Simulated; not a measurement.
# Zr3Sb4: from a guess to a relaxed structure, part 3 of 4

Where does this trial cell of Zr3Sb4 go when cell and atoms are let free?

DFT PBE, scalar-relativistic, plane waves, PAW. The steps go on from the part before.

## Step 4: Spin check on a coarse mesh

Contents of input.yaml:

```yaml
crystal:
  lattice:
    - [4.612246245, 0.0, 0.0]
    - [0.0, 4.612246245, 0.0]
    - [0.0, 0.0, 10.6892582335]
  atoms:
    - { symbol: Zr, position: [0.0, 0.0, 0.8332038215], spin: 1.0 }
    - { symbol: Zr, position: [0.5, 0.5, 0.5], spin: 1.0 }
    - { symbol: Zr, position: [0.0, 0.0, 0.1667961785], spin: 1.0 }
    - { symbol: Sb, position: [0.5, 0.0, 0.6527638674] }
    - { symbol: Sb, position: [0.0, 0.5, 0.3472361326] }
    - { symbol: Sb, position: [0.5, 0.0, 0.0070989278] }
    - { symbol: Sb, position: [0.0, 0.5, 0.9929010722] }
basis:
  ecutwfc: 420
kpoints:
  mp_grid: { grid: [4, 4, 2] }
hamiltonian:
  xc: pbe
scf:
  occupations: { method: gaussian, width: 0.1 }
  lower_state_search: "off"
output:
  forces: true
  stress: true
  eigenvalues: true
  populations: true
magnetization:
  spin_polarized: true
```

The run is started by

```
> dft run input.yaml --threads 1 --pin off --max-ram 2560MiB --backend cpu --events-out ev --progress --plain --runs-dir out
```

The log of the run, cut to the lines that bear on the results:

```text
[...]
SCF converged after 17 iterations
Magnetization: 0.0000 μB (48.0000 up, 48.0000 down)
Absolute magnetization: 0.0000 μB (∫|ρ↑−ρ↓|, with the PAW one-centre terms)
Spin contamination: 0.0000 ħ² per cell (⟨S²⟩ above its minimum at these occupations)
[...]
Free energy (F): -38489.862605 eV
[...]
E sigma→0 (E₀):  -38489.853615 eV
Entropy (-TS):   -0.017981 eV (-2.569 meV/atom)
Fermi energy:    9.023006 eV
[...]
        0.000000       0.000000       0.009407
  P = ⅓ Tr σ = 0.0232 GPa (0.232 kbar)
--- Band table (eV; the first three rows and the last of 24) ---
[...]
--- Löwdin populations: 7 sites ---
  site symbol       q [e]    m [muB]
     0     Zr     11.6496     0.0000
     1     Zr     11.4415    -0.0000
     2     Zr     11.6496     0.0000
     3     Sb     15.4298     0.0000
     4     Sb     15.4298     0.0000
     5     Sb     15.0446    -0.0000
     6     Sb     15.0446    -0.0000
  spilling = 0.003235 (of n_electrons = 96.000000)
```

Run time: 83 s. Hardware: 1 thread of Intel Xeon at 2.50GHz (Skylake/Cascade Lake), shared host; peak memory 0.59 GiB.

Per atom:

```csv
atom,Löwdin electrons
Zr1,11.65
Zr2,11.44
Zr3,11.65
Sb4,15.43
Sb5,15.43
Sb6,15.04
Sb7,15.04
```

The Löwdin counts miss 0.31 of the 96 electrons, which the atomic orbitals do not span, so they are no charges.

The same cell is solved with trial moments on Zr. The largest site moment that stays is 0.00 μB and the cell's total 0.00 μB. The workflow keeps spin only above 0.25 μB on a site, so the next run goes without spin.

## Step 5: Full relaxation

The end of the coarse run is made exact in the group found at a tolerance of 0.06 Å and reduced to its primitive cell.

Contents of input.yaml:

```yaml
crystal:
  lattice:
    - [4.612246245, 0.0, 0.0]
    - [0.0, 4.612246245, 0.0]
    - [0.0, 0.0, 10.6892582335]
  atoms:
    - { symbol: Zr, position: [0.0, 0.0, 0.8332038215] }
    - { symbol: Zr, position: [0.5, 0.5, 0.5] }
    - { symbol: Zr, position: [0.0, 0.0, 0.1667961785] }
    - { symbol: Sb, position: [0.5, 0.0, 0.6527638674] }
    - { symbol: Sb, position: [0.0, 0.5, 0.3472361326] }
    - { symbol: Sb, position: [0.5, 0.0, 0.0070989278] }
    - { symbol: Sb, position: [0.0, 0.5, 0.9929010722] }
basis:
  ecutwfc: 420
kpoints:
  mp_grid: { grid: [8, 8, 4] }
hamiltonian:
  xc: pbe
scf:
  occupations: { method: gaussian, width: 0.1 }
output:
  forces: true
  stress: true
  eigenvalues: true
  write_density: true
  write_potential: true
  elf: true
  volumetric_format: npy
relax:
  adjacent_minimum: "off"
  f_tol: 0.01
  max_steps: 80
  cell: { stress_tol: 0.05 }
```

The run is started by

```
> dft run input.yaml --threads 1 --pin off --max-ram 2560MiB --backend cpu --events-out ev --progress --plain --runs-dir out
```

The log of the run:

```text
Warning: RAYON_NUM_THREADS=1 ignored (pool sized by the plan → 1); use --threads N
[... 9 set-up lines as earlier in the session ...]
Crystal: 7 atoms, lattice volume = 227.391 Å³
Basis set: ecut = 420 eV, 4443 PW (Γ), exchange–correlation on 64×64×144 points (8 copies of the dense FFT grid, shifted against one another)
Bands: 58, of which v1, the nominal top of the filled ones, is band 48 counted from 1 (47 counted from 0)
[... 1 set-up line as earlier in the session ...]
Space group: P-4m2 (ITA 115), of the structure as read, at distance tolerance 6.1e-5 Å
k-points: 45 of 256 (time reversal used)
[... 8 set-up lines as earlier in the session ...]
SCF iter   1: F=—  HF=-38489.822437 eV  |F-HF|=—  |Δ(HF+E_count)|=         —  Δρ=3.50e-3  dr2=3.72e-2  ethr=1.77e-3  ⟨swp⟩=6.5  Hψ=10048  notcnv=0
preconditioner: auto → LDOS  [metal: Δε(μ)=0.006 eV  Ē_g=5.276 eV  σ=0.100 eV  W_gap=0.03  n_scr=56 (ndim 8)  ℏωp=13.9 eV  f_vac=0.035  D(μ)=6.30/eV (n_scr^D=46)  β→1.0]
SCF iter   2: F=—  HF=-38489.820514 eV  |F-HF|=—  |Δ(HF+E_count)|=   1.92e-3  Δρ=1.69e-3  dr2=6.58e-3  ethr=3.88e-5  ⟨swp⟩=2.0  Hψ=5166  notcnv=0
SCF iter   3: F=—  HF=-38489.819509 eV  |F-HF|=—  |Δ(HF+E_count)|=   1.00e-3  Δρ=4.83e-4  dr2=1.03e-3  ethr=6.86e-6  ⟨swp⟩=2.0  Hψ=4604  notcnv=0
SCF iter   4: F=—  HF=-38489.819433 eV  |F-HF|=—  |Δ(HF+E_count)|=   7.59e-5  Δρ=1.81e-4  dr2=1.21e-4  ethr=1.07e-6  ⟨swp⟩=2.0  Hψ=4057  notcnv=0
SCF iter   5: F=—  HF=-38489.819426 eV  |F-HF|=—  |Δ(HF+E_count)|=   7.10e-6  Δρ=5.59e-5  dr2=9.50e-6  ethr=1.26e-7  ⟨swp⟩=2.0  Hψ=4268  notcnv=0
SCF iter   6: F=—  HF=-38489.819608 eV  |F-HF|=—  |Δ(HF+E_count)|=   1.82e-4  Δρ=1.80e-5  dr2=1.10e-6  ethr=9.90e-9  ⟨swp⟩=2.0  Hψ=4390  notcnv=0
SCF iter   7: F=-38489.819609 eV  HF=-38489.819609 eV  |F-HF|=3.81e-8  |Δ(HF+E_count)|=   3.28e-7  Δρ=5.73e-6  dr2=9.41e-8  ethr=1.04e-10  ⟨swp⟩=12.4  Hψ=18988  notcnv=0
SCF 1 converged in 7 iterations: F = -38489.819609 eV  dr2 = 9.41e-8
relax step   1: F+E_penalty+E_count = -38489.81960854 eV  Δ(F+E_penalty+E_count) = +0.000e0 eV  max|allowed force component| = 6.246e-2 eV/Å  Δτ_max = 0.0000 Å  P = +0.066 GPa  Ω = 227.391 Å³  (7 SCF iters, dr2 threshold 1.00e-7 eV, accepted)
Crystal: 7 atoms, lattice volume = 227.770 Å³
[... 2 set-up lines as earlier in the session ...]
iter 1 solved again at ethr=1.87e-5 eV; its pass at ethr=3.10e-3 eV (dr2=1.79e-2 eV) is discarded
SCF iter   1: F=—  HF=-38489.820977 eV  |F-HF|=—  |Δ(HF+E_count)|=         —  Δρ=1.49e-3  dr2=1.77e-2  ethr=1.87e-5  ⟨swp⟩=2.6  Hψ=10739  notcnv=0
preconditioner: auto → LDOS  [metal: Δε(μ)=0.002 eV  Ē_g=5.270 eV  σ=0.100 eV  W_gap=0.01  n_scr=56 (ndim 8)  ℏωp=13.9 eV  f_vac=0.030  D(μ)=6.82/eV (n_scr^D=54)  β→1.0]
SCF iter   2: F=—  HF=-38489.819119 eV  |F-HF|=—  |Δ(HF+E_count)|=   1.86e-3  Δρ=6.17e-4  dr2=7.31e-4  ethr=1.85e-5  ⟨swp⟩=2.0  Hψ=3337  notcnv=0
SCF iter   3: F=—  HF=-38489.819060 eV  |F-HF|=—  |Δ(HF+E_count)|=   5.96e-5  Δρ=2.98e-4  dr2=2.52e-4  ethr=7.61e-7  ⟨swp⟩=2.0  Hψ=4749  notcnv=0
SCF iter   4: F=—  HF=-38489.818980 eV  |F-HF|=—  |Δ(HF+E_count)|=   7.99e-5  Δρ=8.37e-5  dr2=3.65e-5  ethr=2.62e-7  ⟨swp⟩=2.0  Hψ=4631  notcnv=0
SCF iter   5: F=—  HF=-38489.819148 eV  |F-HF|=—  |Δ(HF+E_count)|=   1.68e-4  Δρ=2.60e-5  dr2=1.79e-6  ethr=3.80e-8  ⟨swp⟩=2.0  Hψ=3165  notcnv=0
SCF iter   6: F=-38489.819148 eV  HF=-38489.819148 eV  |F-HF|=4.28e-9  |Δ(HF+E_count)|=   1.86e-7  Δρ=9.03e-6  dr2=1.52e-7  ethr=2.54e-10  ⟨swp⟩=11.8  Hψ=19435  notcnv=0
SCF 2 converged in 6 iterations: F = -38489.819148 eV  dr2 = 1.52e-7
relax step   2: F+E_penalty+E_count = -38489.81914828 eV  Δ(F+E_penalty+E_count) = +4.603e-4 eV  max|allowed force component| = 8.466e-2 eV/Å  Δτ_max = 0.0238 Å  P = -0.128 GPa  Ω = 227.770 Å³  energy of the carried Pulay correction = -5.594e-5 eV  (6 SCF iters, dr2 threshold 2.44e-7 eV, rejected (line search))
Crystal: 7 atoms, lattice volume = 227.496 Å³
iter 1 solved again at ethr=5.51e-6 eV; its pass at ethr=3.10e-3 eV (dr2=5.29e-3 eV) is discarded
SCF iter   1: F=—  HF=-38489.821781 eV  |F-HF|=—  |Δ(HF+E_count)|=         —  Δρ=8.41e-4  dr2=5.48e-3  ethr=5.51e-6  ⟨swp⟩=2.0  Hψ=9330  notcnv=0
preconditioner: auto → LDOS  [metal: Δε(μ)=0.021 eV  Ē_g=5.270 eV  σ=0.100 eV  W_gap=0.12  n_scr=56 (ndim 8)  ℏωp=13.9 eV  f_vac=0.030  D(μ)=6.66/eV (n_scr^D=54)  β→1.0]
SCF iter   2: F=—  HF=-38489.821133 eV  |F-HF|=—  |Δ(HF+E_count)|=   6.47e-4  Δρ=3.47e-4  dr2=2.22e-4  ethr=5.51e-6  ⟨swp⟩=2.0  Hψ=3338  notcnv=0
SCF iter   3: F=—  HF=-38489.821119 eV  |F-HF|=—  |Δ(HF+E_count)|=   1.43e-5  Δρ=1.45e-4  dr2=6.42e-5  ethr=2.31e-7  ⟨swp⟩=2.0  Hψ=4738  notcnv=0
SCF iter   4: F=—  HF=-38489.821109 eV  |F-HF|=—  |Δ(HF+E_count)|=   1.00e-5  Δρ=4.29e-5  dr2=1.11e-5  ethr=6.69e-8  ⟨swp⟩=2.0  Hψ=4638  notcnv=0
SCF iter   5: F=—  HF=-38489.821107 eV  |F-HF|=—  |Δ(HF+E_count)|=   1.72e-6  Δρ=1.48e-5  dr2=5.21e-7  ethr=1.16e-8  ⟨swp⟩=2.0  Hψ=3090  notcnv=0
SCF iter   6: F=—  HF=-38489.821282 eV  |F-HF|=—  |Δ(HF+E_count)|=   1.74e-4  Δρ=5.39e-6  dr2=5.16e-8  ethr=5.43e-10  ⟨swp⟩=2.0  Hψ=4210  notcnv=0
SCF iter   7: F=—  HF=-38489.821282 eV  |F-HF|=—  |Δ(HF+E_count)|=   1.53e-8  Δρ=1.57e-6  dr2=4.76e-9  ethr=5.37e-11  ⟨swp⟩=2.0  Hψ=4646  notcnv=0
SCF iter   8: F=—  HF=-38489.821282 eV  |F-HF|=—  |Δ(HF+E_count)|=   2.20e-9  Δρ=3.73e-7  dr2=3.24e-10  ethr=4.96e-12  ⟨swp⟩=2.0  Hψ=4489  notcnv=0
SCF iter   9: F=-38489.821282 eV  HF=-38489.821282 eV  |F-HF|=2.18e-11  |Δ(HF+E_count)|=  1.16e-10  Δρ=1.15e-7  dr2=3.14e-11  ethr=1.00e-12  ⟨swp⟩=6.9  Hψ=12329  notcnv=0
the search or the solves at the SCF's close seem to have found levels that the self-consistency loop had missed (the run counts 1). By its estimate they hold under 1e-12 electrons; where the run keeps them, the occupations were computed again with them
SCF 3 converged in 9 iterations: F = -38489.821282 eV  dr2 = 3.14e-11
relax step   3: F+E_penalty+E_count = -38489.82128181 eV  Δ(F+E_penalty+E_count) = -1.673e-3 eV  max|allowed force component| = 3.909e-3 eV/Å  Δτ_max = 0.0108 Å  P = -0.006 GPa  Ω = 227.496 Å³  energy of the carried Pulay correction = -1.562e-5 eV  (9 SCF iters, accepted)
Crystal: 7 atoms, lattice volume = 227.497 Å³
iter 1 solved again at ethr=7.84e-8 eV; its pass at ethr=3.10e-3 eV (dr2=7.53e-5 eV) is discarded
SCF iter   1: F=—  HF=-38489.821196 eV  |F-HF|=—  |Δ(HF+E_count)|=         —  Δρ=1.26e-4  dr2=6.63e-5  ethr=7.84e-8  ⟨swp⟩=3.0  Hψ=12440  notcnv=0
preconditioner: auto → LDOS  [metal: Δε(μ)=0.014 eV  Ē_g=5.267 eV  σ=0.100 eV  W_gap=0.08  n_scr=56 (ndim 8)  ℏωp=13.9 eV  f_vac=0.030  D(μ)=6.67/eV (n_scr^D=54)  β→1.0]
SCF iter   2: F=—  HF=-38489.821208 eV  |F-HF|=—  |Δ(HF+E_count)|=   1.17e-5  Δρ=3.54e-5  dr2=3.35e-6  ethr=6.91e-8  ⟨swp⟩=2.0  Hψ=3183  notcnv=0
SCF iter   3: F=—  HF=-38489.821379 eV  |F-HF|=—  |Δ(HF+E_count)|=   1.71e-4  Δρ=1.65e-5  dr2=8.14e-7  ethr=3.49e-9  ⟨swp⟩=2.0  Hψ=4708  notcnv=0
SCF iter   4: F=—  HF=-38489.821378 eV  |F-HF|=—  |Δ(HF+E_count)|=   1.36e-7  Δρ=4.43e-6  dr2=6.24e-8  ethr=8.48e-10  ⟨swp⟩=2.0  Hψ=4643  notcnv=0
SCF iter   5: F=—  HF=-38489.821378 eV  |F-HF|=—  |Δ(HF+E_count)|=   9.52e-9  Δρ=1.62e-6  dr2=6.87e-9  ethr=6.70e-12  ⟨swp⟩=8.6  Hψ=15377  notcnv=0
SCF iter   6: F=-38489.821378 eV  HF=-38489.821378 eV  |F-HF|=7.28e-11  |Δ(HF+E_count)|=  6.55e-10  Δρ=4.54e-7  dr2=5.06e-10  ethr=6.70e-12  ⟨swp⟩=7.2  Hψ=13003  notcnv=0
SCF 4 converged in 6 iterations: F = -38489.821378 eV  dr2 = 5.06e-10
relax step   4: F+E_penalty+E_count = -38489.82137840 eV  Δ(F+E_penalty+E_count) = -9.659e-5 eV  max|allowed force component| = 2.919e-3 eV/Å  Δτ_max = 0.0013 Å  P = -0.002 GPa  Ω = 227.497 Å³  energy of the carried Pulay correction = -1.566e-5 eV  (6 SCF iters, dr2 threshold 6.43e-9 eV, accepted)
Initial wavefunctions: pseudopotential atomic-orbital guess (no wavefunctions were taken with the density)
iter 1 solved again at ethr=2.91e-7 eV; its pass at ethr=3.10e-3 eV (dr2=2.79e-4 eV) is discarded
SCF iter   1: F=—  HF=-38489.821219 eV  |F-HF|=—  |Δ(HF+E_count)|=         —  Δρ=5.42e-6  dr2=7.68e-9  ethr=2.91e-7  ⟨swp⟩=3.2  Hψ=17551  notcnv=0
eigensolver tolerance schedule: the retry pair's looser diagonalisation over-reported the residual by 36322.43 of it (diagonalisation noise at an unbounded share of the residual, at the tolerance the schedule requests for it); recorded, not acted on — ethr = c·dr2/N_el stays at c = 1.0e-1
preconditioner: auto → LDOS  [metal: Δε(μ)=0.014 eV  Ē_g=5.267 eV  σ=0.100 eV  W_gap=0.08  n_scr=56 (ndim 8)  ℏωp=13.9 eV  f_vac=0.030  D(μ)=6.68/eV (n_scr^D=54)  β→1.0]
SCF iter   2: F=—  HF=-38489.821397 eV  |F-HF|=—  |Δ(HF+E_count)|=   1.78e-4  Δρ=1.05e-6  dr2=2.37e-9  ethr=8.00e-12  ⟨swp⟩=3.8  Hψ=5892  notcnv=0
SCF iter   3: F=—  HF=-38489.821397 eV  |F-HF|=—  |Δ(HF+E_count)|=  3.06e-10  Δρ=2.82e-7  dr2=1.17e-10  ethr=2.47e-12  ⟨swp⟩=2.0  Hψ=4360  notcnv=0
SCF iter   4: F=-38489.821397 eV  HF=-38489.821397 eV  |F-HF|=3.64e-11  |Δ(HF+E_count)|=  1.53e-10  Δρ=1.09e-7  dr2=5.05e-11  ethr=1.00e-12  ⟨swp⟩=8.1  Hψ=13226  notcnv=0
SCF 5 converged in 4 iterations: F = -38489.821397 eV  dr2 = 5.05e-11
relax step   5: F+E_penalty+E_count = -38489.82139746 eV  Δ(F+E_penalty+E_count) = -1.906e-5 eV  max|allowed force component| = 2.919e-3 eV/Å  Δτ_max = 0.0000 Å  P = -0.002 GPa  Ω = 227.497 Å³  stress off target by 1.42e-2 GPa  SCF on the basis re-selected at this cell (its energy is not comparable with the rows above)  (4 SCF iters)
basis re-selected at this cell: Δ(F+E_penalty+E_count) = -1.906e-5 eV, ΔP = -0.000 GPa vs the last step (what re-selecting the basis moved, of the pressure what is left beyond the Pulay correction that the steps carried, after the strain that the cell walked since its last selection, with what the two solves' SCF thresholds leave and, on support functions, any second-order correction that the steps lacked; it is no measure of the basis error at this ecutwfc). This SCF's stress stands 1.42e-2 GPa from its target on what of the cell is left free (relax.cell.stress_tol is 5.00e-2 GPa) and its largest allowed force component is 2.92e-3 eV/Å (relax.f_tol is 1.00e-2 eV/Å): within both
SCF converged after 4 iterations
Free energy (F): -38489.821397 eV
Harris-Foulkes:  -38489.821397 eV  (|F-HF|=3.64e-11)
Internal energy: -38489.788005 eV  (E = F + TS)
E sigma→0 (E₀):  -38489.804701 eV
Entropy (-TS):   -0.033393 eV (-4.770 meV/atom)
Fermi energy:    9.052409 eV
--- Per-component energies (eV) ---
  E_band       = -1209.866852
  E_kinetic    = 1824.940101
  E_local      = -10447.380473  (includes V_loc(G=0)·N_el)
  E_nonlocal   = 1695.548933
  E_hartree    = 4450.748802
  E_xc         = -1035.847153
  E_vxc        = -954.220838  (∫ρ·V_xc dr)
  E_paw        = -27169.957303  (= ΣΔE_a)
  E_vpaw       = -2230.251989  (= ΣTr[D̂ρ^β])
  E_aug_tail   = 0.000068  (compensation charges beyond the density's cutoff)
  E_ewald      = -7807.840981
  E_smearing   = -0.033393  (= −TS)
  E_closure    = -0.000000  (closes the sum)
  Σ components = -38489.821397   (vs F -38489.821397, Δ=0.00e0)
--- Forces (eV/Å), atoms counted from 1 ---
  atom   1  Zr     0.00000000     0.00000000     0.00288979
  atom   2  Zr     0.00000000     0.00000000    -0.00000000
  atom   3  Zr     0.00000000     0.00000000    -0.00288979
  atom   4  Sb     0.00000000     0.00000000    -0.00291922
  atom   5  Sb     0.00000000     0.00000000     0.00291922
  atom   6  Sb    -0.00000000    -0.00000000    -0.00138068
  atom   7  Sb    -0.00000000    -0.00000000     0.00138068
  max |Σ_I F_I| component: 1.90e-16 eV/Å
--- Stress (GPa, compression-positive) ---
        0.004289      -0.000000       0.000000
       -0.000000       0.004289      -0.000000
        0.000000      -0.000000      -0.014244
  P = ⅓ Tr σ = -0.0019 GPa (-0.019 kbar)
--- Band table (eV; the first three rows and the last of 45) ---
  k-point 0: bands = ["-40.8579", "-40.6933", "-40.6864", "-20.1694", "-20.1567", "-20.0867", "-20.0565", "-20.0565", "-20.0101", "-20.0101", "-20.0066", "-19.9732", "-19.9056", "-19.3684", "-19.3684", "-19.3398", "-19.2613", "-19.2613", "-19.2327", "-19.2105", "-19.2086", "-19.2012", "-19.2003", "-18.7881", "-18.7640", "-18.7640", "-18.7219", "-18.7219", "-18.6741", "-18.6741", "-18.6696", "-18.5963", "-2.3851", "-0.2878", "0.0580", "1.3928", "4.6078", "4.8152", "4.8152", "5.5440", "6.9261", "6.9529", "6.9529", "7.3789", "7.6205", "7.6205", "8.2528", "9.4869", "9.5598", "9.8291", "9.8291", "9.8407", "9.8584", "9.8688", "10.7701", "10.7701", "10.9732", "11.3877"]
  k-point 1: bands = ["-40.8579", "-40.6933", "-40.6864", "-20.1694", "-20.1567", "-20.0867", "-20.0565", "-20.0565", "-20.0101", "-20.0101", "-20.0066", "-19.9731", "-19.9056", "-19.3682", "-19.3682", "-19.3399", "-19.2616", "-19.2616", "-19.2324", "-19.2106", "-19.2086", "-19.2012", "-19.2003", "-18.7904", "-18.7601", "-18.7601", "-18.7278", "-18.7278", "-18.6720", "-18.6720", "-18.6648", "-18.5990", "-2.3818", "-0.3650", "0.1507", "1.3836", "4.4879", "4.8152", "4.8152", "5.7730", "6.9069", "6.9606", "6.9606", "7.2609", "7.6045", "7.6045", "8.1223", "9.4889", "9.4997", "9.7652", "9.8573", "9.8573", "9.9219", "10.1267", "10.7802", "10.7802", "11.0679", "11.7123"]
  k-point 2: bands = ["-40.8579", "-40.6933", "-40.6864", "-20.1694", "-20.1567", "-20.0867", "-20.0565", "-20.0565", "-20.0101", "-20.0101", "-20.0066", "-19.9732", "-19.9056", "-19.3681", "-19.3681", "-19.3400", "-19.2618", "-19.2618", "-19.2320", "-19.2107", "-19.2085", "-19.2012", "-19.2003", "-18.7925", "-18.7543", "-18.7543", "-18.7352", "-18.7352", "-18.6702", "-18.6702", "-18.6597", "-18.6022", "-2.3784", "-0.4217", "0.2236", "1.3736", "4.3943", "4.8151", "4.8151", "6.0157", "6.8999", "6.9686", "6.9686", "7.0785", "7.5884", "7.5884", "8.0226", "9.4248", "9.5154", "9.7226", "9.8862", "9.8862", "9.9495", "10.4894", "10.7910", "10.7910", "11.1790", "11.4866"]
  k-point 44: bands = ["-40.8573", "-40.6924", "-40.6862", "-20.1306", "-20.1306", "-20.0965", "-20.0965", "-20.0418", "-20.0412", "-20.0107", "-19.9682", "-19.9222", "-19.9222", "-19.3325", "-19.2929", "-19.2929", "-19.2453", "-19.2413", "-19.2305", "-19.2161", "-19.2161", "-19.2044", "-19.2044", "-18.8242", "-18.8242", "-18.7866", "-18.7708", "-18.7708", "-18.7443", "-18.7443", "-18.6955", "-18.5427", "-0.4622", "-0.4622", "0.3667", "0.3667", "3.2756", "4.0520", "5.8122", "5.8919", "6.6127", "6.6127", "7.1242", "7.3141", "7.4686", "7.4686", "8.7365", "8.7391", "8.7391", "8.8707", "9.6247", "9.8402", "9.9140", "10.0072", "10.0542", "10.3925", "10.3925", "10.3996"]
--- Relaxed structure (4 steps of the walk, 3 accepted, 1 SCFs on fresh bases) ---
  F+E_penalty+E_count = -38489.82139746 eV   max|allowed force component| = 2.919e-3 eV/Å   (the final SCF, on the basis selected at the relaxed cell)
  cell:  # Å, volume = 227.4967 Å³
    - [4.623565979017733, 0.0, 3.492797168834261e-33]
    - [0.0, 4.623565979017733, 0.0]
    - [8.094843360842092e-33, 0.0, 10.641943080222926]
  atoms:
    - { symbol: Zr, position: [3.125800430454782e-33, 0.0, 0.8321889063772727] }
    - { symbol: Zr, position: [0.5, 0.5, 0.5] }
    - { symbol: Zr, position: [2.3741766628263424e-33, 0.0, 0.16781109362272734] }
    - { symbol: Sb, position: [0.5, 0.0, 0.6522193099878433] }
    - { symbol: Sb, position: [3.5791607982306747e-35, 0.5, 0.3477806900121567] }
    - { symbol: Sb, position: [0.5, 0.0, 0.008179844719165828] }
    - { symbol: Sb, position: [5.046616725505239e-33, 0.5, 0.9918201552808342] }
```

It took 8.5 min on 1 thread of Intel Xeon at 2.50GHz (Skylake/Cascade Lake), shared host; peak memory 0.73 GiB.

Step by step:

| step | energy from step 1 (eV/cell) | largest force component (eV/Å) | pressure (GPa) | volume (Å³) |
| --- | --- | --- | --- | --- |
| 1 | 0.0000 | 0.0625 | 0.07 | 227.39 |
| 2 | 0.0005 | 0.0847 | -0.13 | 227.77 |
| 3 | -0.0017 | 0.0039 | -0.01 | 227.50 |
| 4 | -0.0018 | 0.0029 | 0.00 | 227.50 |
| 5 | -0.0018 | 0.0029 | 0.00 | 227.50 |

Step 1 is the start. Step 5 repeats the geometry before it on a plane-wave basis chosen anew for that cell, so its energy need not be comparable with the rows above. Step 2 was tried and not accepted.

|  | before | after | change |
| --- | --- | --- | --- |
| a (Å) | 4.612 | 4.624 | +0.2 % |
| b (Å) | 4.612 | 4.624 | +0.2 % |
| c (Å) | 10.689 | 10.642 | -0.4 % |
| volume (Å³/atom) | 32.48 | 32.50 | 0.0 % |
| shortest distance (Å) | 2.826 | 2.823 | -0.1 % |
| space group (0.01 Å) | P-4m2 | P-4m2 | same |

Forces and stress were held to the start's 8 operations: a distortion of lower symmetry was not tested.

Density in a lattice plane of the grid's cell (edges 4.62 and 10.64 Å, at 0.000 of the third edge), which holds Zr and Sb.

Ten even steps from ' ' (0.01 e/Å³) to '@' (22.63 e/Å³):
```
          ..        
                    
....              ..
....              ..
                    
          ::        
        --@@--      
          ::        
                    
                    
                    
                    
                    
                    
                    
....              ..
....              ..
                    
        ..--..      
        --@@--      
```
Columns run along the first of these edges and rows up along the second, over one cell in 10 and 20 even steps from the bottom left corner. Atoms in the plane (fractional): Zr at (0.00, 0.83), Zr at (0.00, 0.17), Sb at (0.50, 0.65), Sb at (0.50, 0.01).

ELF in the same plane.

Ten even steps from '0' (0.00) to '9' (0.80):
```
2246313642
9726767627
2951444159
6942444249
7537646735
1285202582
1474000474
0265313562
0147656741
0015787510
0001343100
0000111000
1111000111
1101000101
7510111015
6951353159
2963888369
9637656736
2255202552
4464000464
```
Columns run along the first of these edges and rows up along the second, over one cell in 10 and 20 even steps from the bottom left corner. Atoms in the plane (fractional): Zr at (0.00, 0.83), Zr at (0.00, 0.17), Sb at (0.50, 0.65), Sb at (0.50, 0.01).

Both are smooth fields of the valence electrons: close to the nuclei they are not physical.

The highest ELF values outside the cores: 0.71 beside Sb, off the lines to its neighbours, 1.5 Å from Sb.

(Part 3 of 4 ends here.)
